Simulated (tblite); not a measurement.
**BNH3SCl (SMILES NB(S)Cl) at GFN2-xTB**

Aim: a structure relaxation of BNH3SCl. The job is set up through a Python script.

Program for the calculation: tblite 0.8.0.

28 further runs of the same task are left out: 28 set aside as unsound or not needed.

## Step 1: The system as given

The species is BNH3SCl (7 atoms), meant as a singlet with charge 0. As SMILES, `NB(S)Cl`. Geometry: relaxed at GFN2-xTB. This is one conformer, not always the lowest. The run starts from this shape.

Bond lengths: N1–B2 1.387 Å, B2–S3 1.816 Å, B2–Cl4 1.744 Å, N1–H5 1.006 Å, N1–H6 1.006 Å, S3–H7 1.326 Å. Angles: N1–B2–S3 119.4°, N1–B2–Cl4 119.2°, S3–B2–Cl4 121.4°, B2–N1–H5 123.6°, B2–N1–H6 123.0°, B2–S3–H7 97.4°, H5–N1–H6 113.4°.

## Step 2: A geometry optimisation at GFN2-xTB

Contents of start.xyz:

```xyz
7

N     -0.574150     1.050390    -0.032090
B     -0.015310    -0.213380    -0.146430
S      1.267330    -0.730700     1.030920
Cl    -0.560610    -1.271720    -1.420380
H     -1.286820     1.401390    -0.648900
H     -0.309390     1.704440     0.684810
H      1.478940    -1.940420     0.532070
```

Contents of run.py:

```python
import json
import numpy as np
from tblite.interface import Calculator
from tblite.interface import symbols_to_numbers
from scipy.optimize import minimize

symbols = list(map(str, np.loadtxt("start.xyz", skiprows=2, usecols=0, dtype=str, ndmin=1)))
numbers = np.array(symbols_to_numbers(symbols))
positions = np.loadtxt("start.xyz", skiprows=2, usecols=(1, 2, 3), ndmin=2) / 0.52917721

tb = Calculator("GFN2-xTB", numbers, positions, charge=0, uhf=0)
tb.set("verbosity", 0)
tb.set("accuracy", 0.01)
last, frames, energies, grads = [None], [], [], []

def fun(x):
    tb.update(x.reshape(-1, 3))
    last[0] = tb.singlepoint(last[0])
    return float(last[0].get('energy')), last[0].get('gradient').ravel()

def show(x):
    e, g = fun(x)
    frames.append(x.reshape(-1, 3).tolist())
    energies.append(e)
    grads.append(g.reshape(-1, 3).tolist())
    print(f"{len(energies) - 1:4d} {e:16.9f} {np.abs(g).max():12.3e} {np.linalg.norm(g):12.3e}")

print("step      energy/Eh       max grad     grad norm")
show(positions.ravel())
opt = minimize(fun, positions.ravel(), jac=True, method="BFGS", callback=show, options={"gtol": 3e-05, "maxiter": 500})
print("converged:", opt.success, "-", opt.message)
fun(opt.x)
wfn = last[0]
final = opt.x.reshape(-1, 3)
print("final geometry (angstrom)")
for s, p in zip(symbols, final * 0.529177210903):
    print(f"{s:<2} {p[0]:12.6f} {p[1]:12.6f} {p[2]:12.6f}")
print(f"total energy: {wfn.get('energy') * 27.211386:.8f} eV")
eps = np.atleast_2d(wfn.get("orbital-energies")) * 27.211386
occ = np.atleast_2d(wfn.get("orbital-occupations"))
filled = occ.sum(axis=0) if eps.shape[0] == 1 else occ[0]
homo = np.nonzero(filled > 0.5)[0].max()
print(f"HOMO {eps[0, homo]:.4f} eV")
if homo + 1 < eps.shape[1]:
    print(f"LUMO {eps[0, homo + 1]:.4f} eV, gap {eps[0, homo + 1] - eps[0, homo]:.4f} eV")
mu = wfn.get("dipole") * 2.541746
print(f"|mu|: {np.linalg.norm(mu):.4f} D, components " + " ".join(f"{c:.4f}" for c in mu))
q = wfn.get("charges")
print("Charges:", " ".join(f"{s}{i + 1}={c:+.4f}" for i, (s, c) in enumerate(zip(symbols, q))))
out = {k: np.asarray(wfn.get(k)).tolist() for k in ("energy", "gradient", "charges", "dipole", "orbital-energies", "orbital-occupations")}
out.update(symbols=symbols, positions=(positions * 0.529177210903).tolist(), final=final.tolist(), frames=frames, step_energies=energies, grads=grads, success=bool(opt.success))
json.dump(out, open("results.json", "w"))
```

The run is started by

```
$ python run.py
```

What it wrote:

```text
step      energy/Eh       max grad     grad norm
   0    -13.561043987    3.875e-04    7.450e-04
   1    -13.561044425    2.177e-04    4.703e-04
   2    -13.561044798    1.282e-04    3.089e-04
   3    -13.561044916    1.600e-04    3.224e-04
   4    -13.561045123    1.587e-04    3.179e-04
   5    -13.561045442    1.380e-04    2.869e-04
   6    -13.561045656    1.399e-04    2.561e-04
   7    -13.561045732    1.236e-04    2.215e-04
   8    -13.561045838    8.502e-05    1.786e-04
   9    -13.561045898    7.143e-05    1.653e-04
  10    -13.561045942    6.942e-05    1.545e-04
  11    -13.561045987    5.827e-05    1.531e-04
  12    -13.561046035    7.656e-05    1.603e-04
  13    -13.561046084    7.830e-05    1.569e-04
  14    -13.561046124    9.578e-05    1.339e-04
  15    -13.561046152    8.079e-05    1.146e-04
  16    -13.561046176    4.776e-05    1.140e-04
  17    -13.561046202    6.025e-05    1.233e-04
  18    -13.561046230    7.729e-05    1.235e-04
  19    -13.561046255    6.966e-05    1.017e-04
  20    -13.561046269    4.284e-05    6.988e-05
  21    -13.561046276    2.591e-05    4.890e-05
converged: True - Optimization terminated successfully.
final geometry (angstrom)
N     -0.575670     1.049372    -0.030240
B     -0.014739    -0.213422    -0.146422
S      1.267670    -0.730687     1.030090
Cl    -0.558816    -1.269677    -1.422491
H     -1.288995     1.398823    -0.647059
H     -0.306404     1.706350     0.682248
H      1.476944    -1.940759     0.533875
total energy: -369.01486478 eV
HOMO -10.6798 eV
LUMO -5.7057 eV, gap 4.9741 eV
|mu|: 2.3948 D, components -1.2775 2.0080 -0.2661
Charges: N1=-0.3366 B2=+0.3997 S3=-0.3224 Cl4=-0.2981 H5=+0.1870 H6=+0.1881 H7=+0.1822
```

Run time: 1.1 s. Hardware: 1 thread of Intel Xeon at 2.70GHz, shared host.

The path in brief:

```tsv
step	energy from the first frame kept (eV)	largest force (eV/Å)
0	0.0000	0.0229
1	0.0000	0.0134
2	0.0000	0.0097
3	0.0000	0.0088
4	0.0000	0.0098
5	0.0000	0.0101
6	0.0000	0.0097
7	0.0000	0.0080
8	0.0000	0.0051
9	-0.0001	0.0042
10	-0.0001	0.0042
11	-0.0001	0.0043
12	-0.0001	0.0042
13	-0.0001	0.0043
14	-0.0001	0.0052
15	-0.0001	0.0044
16	-0.0001	0.0033
17	-0.0001	0.0034
18	-0.0001	0.0044
19	-0.0001	0.0043
20	-0.0001	0.0025
21	-0.0001	0.0014
```

After the run. Bond lengths: N1–B2 1.387 Å, B2–S3 1.816 Å, B2–Cl4 1.744 Å, N1–H5 1.006 Å, N1–H6 1.006 Å, S3–H7 1.324 Å. Angles: N1–B2–S3 119.4°, N1–B2–Cl4 119.1°, S3–B2–Cl4 121.5°, B2–N1–H5 123.5°, B2–N1–H6 123.1°, B2–S3–H7 97.4°, H5–N1–H6 113.4°.

## Step 3: Summary of results

At GFN2-xTB:

| quantity | value |
| --- | --- |
| total energy at the end | -13.56105 Eh |
| dipole moment | 2.39 D |
| HOMO energy | -10.68 eV |
| LUMO energy | -5.71 eV |
| HOMO–LUMO gap | 4.97 eV |

What this shows: At the final geometry: Bond lengths: N1–B2 1.387 Å, B2–S3 1.816 Å, B2–Cl4 1.744 Å, N1–H5 1.006 Å, N1–H6 1.006 Å, S3–H7 1.324 Å. Angles: N1–B2–S3 119.4°, N1–B2–Cl4 119.1°, S3–B2–Cl4 121.5°, B2–N1–H5 123.5°, B2–N1–H6 123.1°, B2–S3–H7 97.4°, H5–N1–H6 113.4°. The optimisation took 21 steps and changed the energy by -0.000 eV. Mulliken charges run from -0.34 on N1 to +0.40 on B2.
